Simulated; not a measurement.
**WO: a scan of the volume**

The task, for WO: follow energy and moments against volume.

Method: DFT r2SCAN+U, scalar-relativistic, plane waves, PAW.

7 further runs of the same task are left out: 7 that didn't finish. Runs told in other sessions of the task aren't counted.

## 1. The system as given

Symmetry: P6_3/mmc, No. 194, hexagonal system. Conventional cell: a = 3.295 Å, b = 3.295 Å, c = 5.660 Å, α = 90.00°, β = 90.00°, γ = 120.00°. W (site symmetry -3m) has 6 O at 2.37 Å in its first shell of neighbours. O (site symmetry -6m2) has 6 W at 2.37 Å in its first shell of neighbours.

Coordinates:

```cif
data_structure
_symmetry_space_group_name_H-M 'P6_3/mmc'
_symmetry_Int_Tables_number 194
_cell_length_a 3.2946
_cell_length_b 3.2946
_cell_length_c 5.6595
_cell_angle_alpha 90.000
_cell_angle_beta 90.000
_cell_angle_gamma 120.000
_cell_volume 53.20
loop_
_atom_site_label
_atom_site_type_symbol
_atom_site_symmetry_multiplicity
_atom_site_Wyckoff_symbol
_atom_site_fract_x
_atom_site_fract_y
_atom_site_fract_z
_atom_site_occupancy
W1 W 2 a 0.00000 0.00000 0.00000 1
O1 O 2 c 0.33333 0.66667 0.25000 1
```

This cell was relaxed beforehand with the same method: volume 13.30 Å³/atom, gap on the mesh none (metal), site moments up to 1.4 μB.

The structure is invented: a known structure type filled with these elements, not a reported compound.

## 2. V/V0 = 0.86, start: ferromagnetic

Contents of input.yaml:

```yaml
crystal:
  lattice:
    - [3.1330171718, 1.0e-10, 0.0]
    - [-1.5665085859, 2.7132724612, 0.0]
    - [0.0, 0.0, 5.3820376991]
  atoms:
    - { symbol: W, position: [0.0, 0.0, 0.0], spin: 1.0 }
    - { symbol: W, position: [0.0, 0.0, 0.5], spin: 1.0 }
    - { symbol: O, position: [0.3333333333, 0.6666666667, 0.25] }
    - { symbol: O, position: [0.6666666667, 0.3333333333, 0.75] }
basis:
  ecutwfc: 500
kpoints:
  mp_grid: { grid: [12, 12, 8] }
hamiltonian:
  xc: r2scan
  hubbard: { sites: [{ species: W, l: d, u_eff: 6.2 }] }
scf:
  occupations: { method: gaussian, width: 0.1 }
output:
  forces: true
  stress: true
  eigenvalues: true
  populations: true
magnetization:
  spin_polarized: true
```

Started as:

```bash
dft run input.yaml --threads 1 --pin off --max-ram 2560MiB --backend cpu --events-out ev --progress --plain --runs-dir out
```

The log of the run (excerpt; [...] marks lines left out):

```text
Warning: RAYON_NUM_THREADS=1 ignored (pool sized by the plan → 1); use --threads N
W: projections on atomic orbitals take those of the free atom [Kr 4d10 4f14] 5s2 5p6 5d4 6s2, of charge +0.00 (hamiltonian.pseudopotentials.projection_atoms); the dataset's partial waves leave at most 6.5e-5 of an orbital's norm unspanned inside its sphere
O: projections on atomic orbitals take those of the free atom [He] 2s2 2p4, of charge +0.00 (hamiltonian.pseudopotentials.projection_atoms); the dataset's partial waves leave at most 1.9e-8 of an orbital's norm unspanned inside its sphere
[...]
Pseudopotentials: kind: paw
Pseudopotential: W, paw, valence charge 14, recommended cutoff 500 eV (meta_gga), W.paw
Pseudopotential: O, paw, valence charge 6, recommended cutoff 500 eV (meta_gga), O.paw
Functional definition: r2SCAN
[...]
Crystal: 4 atoms, lattice volume = 45.751 Å³
Basis set: ecut = 500 eV, 1147 PW (Γ), exchange–correlation on 96×96×160 points (64 copies of the dense FFT grid, shifted against one another)
Bands: 26, of which v1, the nominal top of the filled ones, is band 20 counted from 1 (19 counted from 0)
Symmetry: 24 space group operations
Space group: P63/mmc (ITA 194), of the structure as read, at distance tolerance 3.6e-5 Å
Magnetic group: BNS 194.263 (UNI 1493), of the structure as read, at distance tolerance 3.6e-5 Å
k-points: 95 of 1152
[...]
Starting moments: Σ|m| = 2 μB on 2 of 4 sites
[...]
this state was not tested for a lower state beside it, because the mixer in use, unlike msr1, does not test its closes by its own steps (another_mixer; see scf.mixing.algorithm and scf.lower_state_search)
SCF converged after 25 iterations
Magnetization: 4.6484 μB (22.3242 up, 17.6758 down)
Absolute magnetization: 4.6544 μB (∫|ρ↑−ρ↓|, with the PAW one-centre terms)
Spin contamination: 0.0124 ħ² per cell (⟨S²⟩ above its minimum at these occupations)
Per-site moments (μB) at R_I (Å): [(1.2807517037991294, 0.9299407732295106), (1.2807517037991285, 0.9299407732295106), (0.1713187605482806, 0.9299407732295106), (0.1713187605482809, 0.9299407732295109)]
Free energy (F): -21916.485987 eV
[...]
E sigma→0 (E₀):  -21916.484615 eV
Entropy (-TS):   -0.002744 eV (-0.686 meV/atom)
Fermi energy:    20.760908 eV
[...]
--- Forces (eV/Å), atoms counted from 1 ---
  atom   1  W     -0.00000000     0.00000000    -0.00000000
  atom   2  W      0.00000000    -0.00000000     0.00000000
  atom   3  O      0.00000000    -0.00000000     0.00000000
  atom   4  O     -0.00000000     0.00000000     0.00000000
[...]
--- Stress (GPa, compression-positive) ---
       29.546005       0.000000       0.000000
       -0.000000      29.546005       0.000000
        0.000000       0.000000      48.016897
  P = ⅓ Tr σ = 35.7030 GPa (357.030 kbar)
--- Band table (eV; the first three rows and the last of 190) ---
[... band rows left out ...]
[...]
Occupation matrices written to <dir>
--- Löwdin populations: 4 sites ---
  site symbol       q [e]    m [muB]
     0      W     13.1078     2.1767
     1      W     13.1078     2.1767
     2      O      6.8068     0.1384
     3      O      6.8068     0.1384
  spilling = 0.004269 (of n_electrons = 40.000000)
```

It took 50 s on 1 thread of Intel Xeon 6975P-C (Granite Rapids), shared host; peak memory 1.1 GiB.

Result: -5479.1212 eV/atom at zero smearing, pressure 35.70 GPa and no gap on the mesh. Site moments in spheres: W +1.28 (×2), O +0.17 (×2) μB; cell moment 4.65 μB. The log warns that the count of filled bands differs between k-points; that the state wasn't tested for a lower one.

## 3. V/V0 = 0.92, start: ferromagnetic

input.yaml, as its differences from that of step 2:

```diff
@@ -2,5 +2,5 @@
   lattice:
-    - [3.1330171718, 1.0e-10, 0.0]
-    - [-1.5665085859, 2.7132724612, 0.0]
-    - [0.0, 0.0, 5.3820376991]
+    - [3.204246367, 1.0e-10, 0.0]
+    - [-1.6021231836, 2.7749587538, 0.0]
+    - [0.0, 0.0, 5.5043984118]
   atoms:
```

Started as:

```bash
dft run input.yaml --threads 1 --pin off --max-ram 2560MiB --backend cpu --events-out ev --progress --plain --runs-dir out
```

The log of the run:

```text
Warning: RAYON_NUM_THREADS=1 ignored (pool sized by the plan → 1); use --threads N
W: projections on atomic orbitals take those of the free atom [Kr 4d10 4f14] 5s2 5p6 5d4 6s2, of charge +0.00 (hamiltonian.pseudopotentials.projection_atoms); the dataset's partial waves leave at most 6.5e-5 of an orbital's norm unspanned inside its sphere
O: projections on atomic orbitals take those of the free atom [He] 2s2 2p4, of charge +0.00 (hamiltonian.pseudopotentials.projection_atoms); the dataset's partial waves leave at most 1.9e-8 of an orbital's norm unspanned inside its sphere
Engine: dft, x86_64-unknown-linux-gnu
[... 4 set-up lines as earlier in the session ...]
  parameter k0 = 0.174
  parameter k1 = 0.065
  parameter a1 = 4.9479
  exchange = r2scan_x(k0 = k0, k1 = k1, a1 = a1)
  correlation = r2scan_c
Crystal: 4 atoms, lattice volume = 48.943 Å³
Basis set: ecut = 500 eV, 1275 PW (Γ), exchange–correlation on 96×96×180 points (64 copies of the dense FFT grid, shifted against one another)
Bands: 26, of which v1, the nominal top of the filled ones, is band 20 counted from 1 (19 counted from 0)
[... 1 set-up line as earlier in the session ...]
Space group: P63/mmc (ITA 194), of the structure as read, at distance tolerance 3.7e-5 Å
Magnetic group: BNS 194.263 (UNI 1493), of the structure as read, at distance tolerance 3.7e-5 Å
k-points: 95 of 1152
Non-local potential: W, projectors of the file, l = 0: 3, l = 1: 2, l = 2: 2, l = 3: 1
Non-local potential: O, projectors of the file, l = 0: 2, l = 1: 2, l = 2: 1
PAW form: soft (Blöchl's): semilocal exchange-correlation on the pseudo side does not see the compensation charge
PAW frozen core: W, regenerated for the run's functional (the file was generated under x = pbe(κ = 0.804, μ = 0.2195149727645171), c = pbe(β = 0.06672455060314922))
PAW frozen core: O, regenerated for the run's functional (the file was generated under x = pbe(κ = 0.804, μ = 0.2195149727645171), c = pbe(β = 0.06672455060314922))
PAW one-centre angular grid: W, 590 points (default); XC on 160 Gauss nodes
PAW one-centre angular grid: O, 302 points (default); XC on 160 Gauss nodes
Initial density: superposition of atomic densities (chi_scale 0.1, normalization cell, long waves kept (reshape's long-wave potential 0.00 eV rms))
Starting moments: Σ|m| = 2 μB on 2 of 4 sites
Initial wavefunctions: pseudopotential atomic-orbital guess
Functional: x = r2scan, c = r2scan; τ floored in thin density (d = 2e-4 eV/Å³)
iter 1 solved again at ethr=1.20e-3 eV; its pass at ethr=3.10e-3 eV (dr2=4.82e-1 eV) is discarded
SCF iter   1: F=—  HF=-21909.761388 eV  |F-HF|=—  |Δ(HF+E_count)|=         —  Δρ=3.44e-2 (↑3.44e-2 ↓3.42e-2)  dr2=4.82e-1  dr2_τ=6.66e-2  dr2_m=1.90e-1  M=2.691 μB ∫|m|=2.697 μB  β_m=1.00  ethr=1.20e-3  ⟨swp⟩=1.0  Hψ=27676  notcnv=0
preconditioner: auto → Kerker (q_TF=auto, 2.638 Å⁻¹)  [metal: Δε(μ)=0.009 eV  Ē_g=10.075 eV  σ=0.100 eV  W_gap=0.05  n_scr=22 (ndim 8)  ℏωp=26.0 eV  f_vac=0.000  D(μ)=4.03/eV (n_scr^D=36)]
spin=Collinear: Kerker preconditioning applied to the charge; magnetization (m = ρ↑ − ρ↓) channel mixes plain (no charge-response kernel on spin).
SCF iter   2: F=—  HF=-21911.880055 eV  |F-HF|=—  |Δ(HF+E_count)|=    2.12e0  Δρ=3.73e-2 (↑3.73e-2 ↓2.18e-2)  dr2=4.16e-1  dr2_τ=1.70e-2  dr2_m=1.16e-1  M=3.420 μB ∫|m|=3.426 μB  β_m=1.00  ethr=1.20e-3  ⟨swp⟩=2.0  Hψ=9196  notcnv=0  κ⁻¹=1.0e0(r=1)
SCF iter   3: F=—  HF=-21913.498172 eV  |F-HF|=—  |Δ(HF+E_count)|=    1.62e0  Δρ=3.06e-2 (↑3.06e-2 ↓1.91e-2)  dr2=3.77e-1  dr2_τ=1.03e-2  dr2_m=5.37e-2  M=3.853 μB ∫|m|=3.860 μB  β_m=1.00  ethr=1.04e-3  ⟨swp⟩=3.0  Hψ=10483  notcnv=0  defer=97  κ⁻¹=1.3e-1(r=2)
SCF iter   4: F=—  HF=-21914.608538 eV  |F-HF|=—  |Δ(HF+E_count)|=    1.11e0  Δρ=2.16e-2 (↑2.16e-2 ↓1.42e-2)  dr2=2.34e-1  dr2_τ=5.64e-3  dr2_m=2.65e-2  M=4.196 μB ∫|m|=4.201 μB  β_m=1.00  ethr=9.42e-4  ⟨swp⟩=2.4  Hψ=7447  notcnv=0  defer=133  κ⁻¹=4.8e-2(r=3)
SCF iter   5: F=—  HF=-21915.385928 eV  |F-HF|=—  |Δ(HF+E_count)|=   7.77e-1  Δρ=7.50e-3 (↑7.04e-3 ↓7.50e-3)  dr2=1.96e-2  dr2_τ=2.24e-3  dr2_m=1.63e-2  M=4.538 μB ∫|m|=4.543 μB  β_m=1.00  ethr=5.85e-4  ⟨swp⟩=2.5  Hψ=9908  notcnv=0  defer=166  κ⁻¹=2.7e-3(r=4)
SCF iter   6: F=—  HF=-21915.960663 eV  |F-HF|=—  |Δ(HF+E_count)|=   5.75e-1  Δρ=7.51e-3 (↑6.71e-3 ↓7.51e-3)  dr2=2.08e-2  dr2_τ=1.49e-3  dr2_m=1.07e-2  M=4.823 μB ∫|m|=4.829 μB  β_m=1.00  ethr=4.91e-5  ⟨swp⟩=2.4  Hψ=9041  notcnv=0  defer=164  κ⁻¹=2.0e-3(r=5)
SCF iter   7: F=—  HF=-21916.393913 eV  |F-HF|=—  |Δ(HF+E_count)|=   4.33e-1  Δρ=5.92e-3 (↑5.60e-3 ↓5.92e-3)  dr2=4.31e-2  dr2_τ=4.99e-4  dr2_m=1.27e-3  M=4.868 μB ∫|m|=4.874 μB  β_m=1.00  ethr=4.91e-5  ⟨swp⟩=2.0  Hψ=9270  notcnv=0  defer=164  κ⁻¹=1.0e-3(r=6)
SCF iter   8: F=—  HF=-21916.633816 eV  |F-HF|=—  |Δ(HF+E_count)|=   2.40e-1  Δρ=2.63e-3 (↑1.91e-3 ↓2.63e-3)  dr2=6.94e-3  dr2_τ=1.48e-4  dr2_m=3.85e-4  M=4.865 μB ∫|m|=4.871 μB  β_m=1.20  ethr=4.91e-5  ⟨swp⟩=2.0  Hψ=8050  notcnv=0  defer=161
Mixer restart at iter 8: flushing history
spin-set hold released at iteration 8 (site moments contracting): the magnetisation degrees of freedom join the quasi-Newton model from the next iteration; the mixer history was flushed
SCF iter   9: F=—  HF=-21916.777425 eV  |F-HF|=—  |Δ(HF+E_count)|=   1.44e-1  Δρ=2.81e-3 (↑1.94e-3 ↓2.81e-3)  dr2=8.53e-3  dr2_τ=7.42e-5  dr2_m=1.89e-4  M=4.857 μB ∫|m|=4.863 μB  β_m=1.20  ethr=1.73e-5  ⟨swp⟩=1.8  Hψ=7194  notcnv=0  defer=164  κ⁻¹=1.0e0(r=1)
SCF iter  10: F=—  HF=-21916.979364 eV  |F-HF|=—  |Δ(HF+E_count)|=   2.02e-1  Δρ=2.65e-3 (↑2.46e-3 ↓2.65e-3)  dr2=8.74e-3  dr2_τ=8.40e-5  dr2_m=1.14e-4  M=4.806 μB ∫|m|=4.812 μB  β_m=1.20  ethr=1.73e-5  ⟨swp⟩=2.7  Hψ=10181  notcnv=0  defer=185  κ⁻¹=3.3e-3(r=2)
SCF iter  11: F=—  HF=-21916.989603 eV  |F-HF|=—  |Δ(HF+E_count)|=   1.02e-2  Δρ=2.04e-3 (↑1.38e-3 ↓2.04e-3)  dr2=3.88e-3  dr2_τ=4.06e-5  dr2_m=1.63e-4  M=4.771 μB ∫|m|=4.777 μB  β_m=1.20  ethr=1.73e-5  ⟨swp⟩=2.5  Hψ=8360  notcnv=0  defer=203  κ⁻¹=1.4e-3(r=3)
SCF iter  12: F=—  HF=-21917.000226 eV  |F-HF|=—  |Δ(HF+E_count)|=   1.06e-2  Δρ=8.19e-4 (↑8.19e-4 ↓7.95e-4)  dr2=1.03e-3  dr2_τ=1.15e-5  dr2_m=4.13e-5  M=4.705 μB ∫|m|=4.711 μB  β_m=1.20  ethr=9.69e-6  ⟨swp⟩=2.2  Hψ=8348  notcnv=0  defer=203  κ⁻¹=1.3e-3(r=4)
SCF iter  13: F=—  HF=-21917.001223 eV  |F-HF|=—  |Δ(HF+E_count)|=   9.97e-4  Δρ=5.56e-4 (↑4.94e-4 ↓5.56e-4)  dr2=5.34e-4  dr2_τ=3.14e-6  dr2_m=7.51e-6  M=4.678 μB ∫|m|=4.684 μB  β_m=1.20  ethr=2.57e-6  ⟨swp⟩=2.5  Hψ=8429  notcnv=0  defer=214  κ⁻¹=8.8e-4(r=5)
SCF iter  14: F=—  HF=-21917.001440 eV  |F-HF|=—  |Δ(HF+E_count)|=   2.17e-4  Δρ=3.79e-4 (↑3.12e-4 ↓3.79e-4)  dr2=2.03e-4  dr2_τ=1.37e-6  dr2_m=5.47e-6  M=4.677 μB ∫|m|=4.683 μB  β_m=1.20  ethr=1.34e-6  ⟨swp⟩=2.1  Hψ=6176  notcnv=0  defer=214  κ⁻¹=3.1e-4(r=6)
SCF iter  15: F=—  HF=-21917.001517 eV  |F-HF|=—  |Δ(HF+E_count)|=   7.75e-5  Δρ=2.08e-4 (↑2.08e-4 ↓1.79e-4)  dr2=6.67e-5  dr2_τ=6.23e-7  dr2_m=8.92e-7  M=4.679 μB ∫|m|=4.685 μB  β_m=1.20  ethr=5.07e-7  ⟨swp⟩=2.0  Hψ=6996  notcnv=0  defer=214  κ⁻¹=1.3e-4(r=7)
SCF iter  16: F=—  HF=-21917.001544 eV  |F-HF|=—  |Δ(HF+E_count)|=   2.72e-5  Δρ=9.22e-5 (↑9.22e-5 ↓9.00e-5)  dr2=1.34e-5  dr2_τ=1.47e-7  dr2_m=2.39e-7  M=4.677 μB ∫|m|=4.683 μB  β_m=1.20  ethr=1.67e-7  ⟨swp⟩=2.2  Hψ=6998  notcnv=0  defer=214  κ⁻¹=3.7e-5(r=8)
SCF iter  17: F=—  HF=-21917.001553 eV  |F-HF|=—  |Δ(HF+E_count)|=   8.21e-6  Δρ=6.56e-5 (↑6.56e-5 ↓6.22e-5)  dr2=5.24e-6  dr2_τ=6.97e-8  dr2_m=1.37e-8  M=4.676 μB ∫|m|=4.682 μB  β_m=1.20  ethr=3.34e-8  ⟨swp⟩=2.3  Hψ=6976  notcnv=0  defer=214  κ⁻¹=9.2e-6(r=8)
SCF iter  18: F=—  HF=-21917.001559 eV  |F-HF|=—  |Δ(HF+E_count)|=   6.67e-6  Δρ=2.09e-5 (↑2.09e-5 ↓1.98e-5)  dr2=5.09e-7  dr2_τ=1.11e-8  dr2_m=1.68e-8  M=4.676 μB ∫|m|=4.683 μB  β_m=1.20  ethr=1.31e-8  ⟨swp⟩=2.0  Hψ=6779  notcnv=0  defer=214  κ⁻¹=4.1e-5(r=8)
SCF iter  19: F=—  HF=-21917.001559 eV  |F-HF|=—  |Δ(HF+E_count)|=   2.47e-7  Δρ=1.20e-5 (↑1.18e-5 ↓1.20e-5)  dr2=1.39e-7  dr2_τ=4.98e-9  dr2_m=5.65e-10  M=4.676 μB ∫|m|=4.683 μB  β_m=1.20  ethr=1.27e-9  ⟨swp⟩=2.4  Hψ=7571  notcnv=0  defer=214  κ⁻¹=7.9e-6(r=8)
SCF iter  20: F=-21917.001560 eV  HF=-21917.001560 eV  |F-HF|=5.42e-8  |Δ(HF+E_count)|=   2.53e-7  Δρ=6.00e-6 (↑6.00e-6 ↓5.82e-6)  dr2=3.38e-8  dr2_τ=1.27e-9  dr2_m=1.37e-9  M=4.676 μB ∫|m|=4.683 μB  ethr=2.50e-10  ⟨swp⟩=7.2  Hψ=17749  notcnv=0
SCF 1 converged in 20 iterations: F = -21917.001560 eV  dr2 = 3.38e-8
Symmetry: 4 space group operations
k-points: 320 of 1152
Initial density: read from a saved state, or passed on in memory by an earlier SCF of this step, an earlier step, the calling program or the single point that the run made first
Starting moments: Σ|m| = 2 μB on 2 of 4 sites; this step starts from the density that it was given
Initial wavefunctions: those read from a saved state, or passed on in memory by an earlier step or the calling program
iter 1 solved again at ethr=8.46e-11 eV; its pass at ethr=2.50e-6 eV (dr2=3.38e-8 eV) is discarded
SCF iter   1: F=-21917.001560 eV  HF=-21917.001560 eV  |F-HF|=5.44e-8  |Δ(HF+E_count)|=         —  Δρ=6.01e-6 (↑6.01e-6 ↓5.82e-6)  dr2=3.38e-8  dr2_τ=1.28e-9  dr2_m=1.40e-9  M=4.676 μB ∫|m|=4.683 μB  ethr=8.46e-11  ⟨swp⟩=1.0  Hψ=84729  notcnv=0
preconditioner: auto → Kerker (q_TF=auto, 2.638 Å⁻¹)  [metal: Δε(μ)=0.023 eV  Ē_g=12.194 eV  σ=0.100 eV  W_gap=0.13  n_scr=22 (ndim 8)  ℏωp=26.0 eV  f_vac=0.000  D(μ)=0.71/eV (n_scr^D=2)]
spin=Collinear: Kerker preconditioning applied to the charge; magnetization (m = ρ↑ − ρ↓) channel mixes plain (no charge-response kernel on spin).
SCF iter   2: F=-21917.001560 eV  HF=-21917.001560 eV  |F-HF|=7.13e-9  |Δ(HF+E_count)|=   6.60e-8  Δρ=3.08e-6 (↑3.08e-6 ↓1.58e-6)  dr2=1.01e-8  dr2_τ=3.21e-10  dr2_m=4.11e-10  M=4.676 μB ∫|m|=4.683 μB  ethr=8.46e-11  ⟨swp⟩=1.0  Hψ=68720  notcnv=0
SCF 2 converged in 2 iterations: F = -21917.001560 eV  dr2 = 1.01e-8
this state was not tested for a lower state beside it, because the mixer in use, unlike msr1, does not test its closes by its own steps (another_mixer; see scf.mixing.algorithm and scf.lower_state_search)
SCF converged after 20 iterations
Magnetization: 4.6764 μB (22.3382 up, 17.6618 down)
Absolute magnetization: 4.6836 μB (∫|ρ↑−ρ↓|, with the PAW one-centre terms)
Spin contamination: 0.0144 ħ² per cell (⟨S²⟩ above its minimum at these occupations)
Per-site moments (μB) at R_I (Å): [(1.3350277300834106, 0.9510829915014648), (1.3350277300834106, 0.9510829915014648), (0.15598220679046143, 0.9510829915014648), (0.15598220679046118, 0.9510829915014648)]
Free energy (F): -21917.001560 eV
Harris-Foulkes:  -21917.001560 eV  (|F-HF|=5.42e-8)
Internal energy: -21916.998033 eV  (E = F + TS)
E sigma→0 (E₀):  -21916.999796 eV
Entropy (-TS):   -0.003527 eV (-0.882 meV/atom)
Fermi energy:    19.044254 eV
--- Per-component energies (eV) ---
  E_band       = -261.641873
  E_kinetic    = 1265.835424
  E_local      = -1964.762923  (includes V_loc(G=0)·N_el)
  E_nonlocal   = 106.949587
  E_hartree    = 690.649277
  E_xc         = -644.237259
  E_vxc        = -729.410896  (∫ρ·V_xc dr)
  E_hubbard    = 5.706927  (on-site DFT+U / exact-exchange correction)
  E_vhub       = -16.670498  (the Hubbard potential's part of the band-sum identity)
  E_paw        = -17510.263009  (= ΣΔE_a)
  E_vpaw       = -344.863807  (= ΣTr[D̂ρ^β])
  E_aug_tail   = 0.002005  (compensation charges beyond the density's cutoff)
  E_vtau       = 39.978468  (kinetic-family band-sum trace: ∫τ·v_τ [+ j·A + Jᵃ·Aᵃ] dr)
  E_ewald      = -3865.638282
  E_core_change = -1.239779  (= ΣΔE_core)
  E_smearing   = -0.003527  (= −TS)
  E_closure    = -0.000000  (closes the sum)
  Σ components = -21917.001560   (vs F -21917.001560, Δ=0.00e0)
--- Forces (eV/Å), atoms counted from 1 ---
  atom   1  W      0.00000000    -0.00000000     0.00000000
  atom   2  W      0.00000000    -0.00000000     0.00000000
  atom   3  O     -0.00000000    -0.00000000     0.00000000
  atom   4  O      0.00000000     0.00000000     0.00000000
  max |Σ_I F_I| component: 4.63e-18 eV/Å
--- Stress (GPa, compression-positive) ---
       14.137986       0.000000       0.000000
        0.000000      14.137986       0.000000
        0.000000       0.000000      22.893276
  P = ⅓ Tr σ = 17.0564 GPa (170.564 kbar)
--- Band table (eV; the first three rows and the last of 190) ---
  k-point 0 ↑: bands = ["-58.8398", "-58.8336", "-22.8196", "-22.7753", "-22.7753", "-22.6850", "-22.6850", "-21.8741", "-4.3838", "-3.2848", "7.1442", "10.1191", "10.3929", "10.3929", "12.5872", "12.8611", "12.8611", "13.2544", "13.2544", "13.3149", "13.3149", "15.5048", "17.8937", "21.4753", "21.5698", "21.5698"]
  k-point 1 ↑: bands = ["-58.8352", "-58.8307", "-22.7897", "-22.7719", "-22.7719", "-22.6884", "-22.6884", "-21.9156", "-4.3430", "-3.3292", "7.2471", "10.0955", "10.4454", "10.4454", "12.4978", "12.5479", "12.5479", "13.3588", "13.3588", "13.4917", "13.4917", "15.8486", "17.5364", "21.2202", "21.5345", "21.5345"]
  k-point 2 ↑: bands = ["-58.8253", "-58.8237", "-22.7621", "-22.7621", "-22.7010", "-22.6982", "-22.6982", "-22.0316", "-4.2274", "-3.4543", "7.5608", "9.8740", "10.6014", "10.6014", "12.0772", "12.0772", "12.5926", "13.4784", "13.4784", "13.7338", "13.7338", "16.6308", "16.6537", "20.5737", "21.4827", "21.4827"]
  k-point 94 ↓: bands = ["-57.8191", "-57.8191", "-21.3444", "-21.3444", "-21.3305", "-21.3305", "-21.3070", "-21.3070", "-2.9466", "-2.9466", "10.9273", "10.9273", "10.9964", "10.9964", "11.5161", "11.5161", "17.4798", "17.4798", "21.2539", "21.2539", "22.0114", "22.0114", "22.2105", "22.2105", "24.8698", "24.8698"]
Occupation matrices written to <dir>
--- Löwdin populations: 4 sites ---
  site symbol       q [e]    m [muB]
     0      W     13.0721     2.2058
     1      W     13.0721     2.2058
     2      O      6.8395     0.1247
     3      O      6.8395     0.1247
  spilling = 0.004418 (of n_electrons = 40.000000)
```

Wall time 56 s (1 thread of Intel Xeon 6975P-C (Granite Rapids), shared host); peak memory 1.2 GiB.

This run gives -5479.2499 eV/atom at zero smearing, pressure 17.06 GPa and no gap on the mesh. Site moments in spheres: W +1.34 (×2), O +0.16 (×2) μB; cell moment 4.68 μB. The log warns that the count of filled bands differs between k-points; that the state wasn't tested for a lower one.

(Part 1 of 2 ends here.)
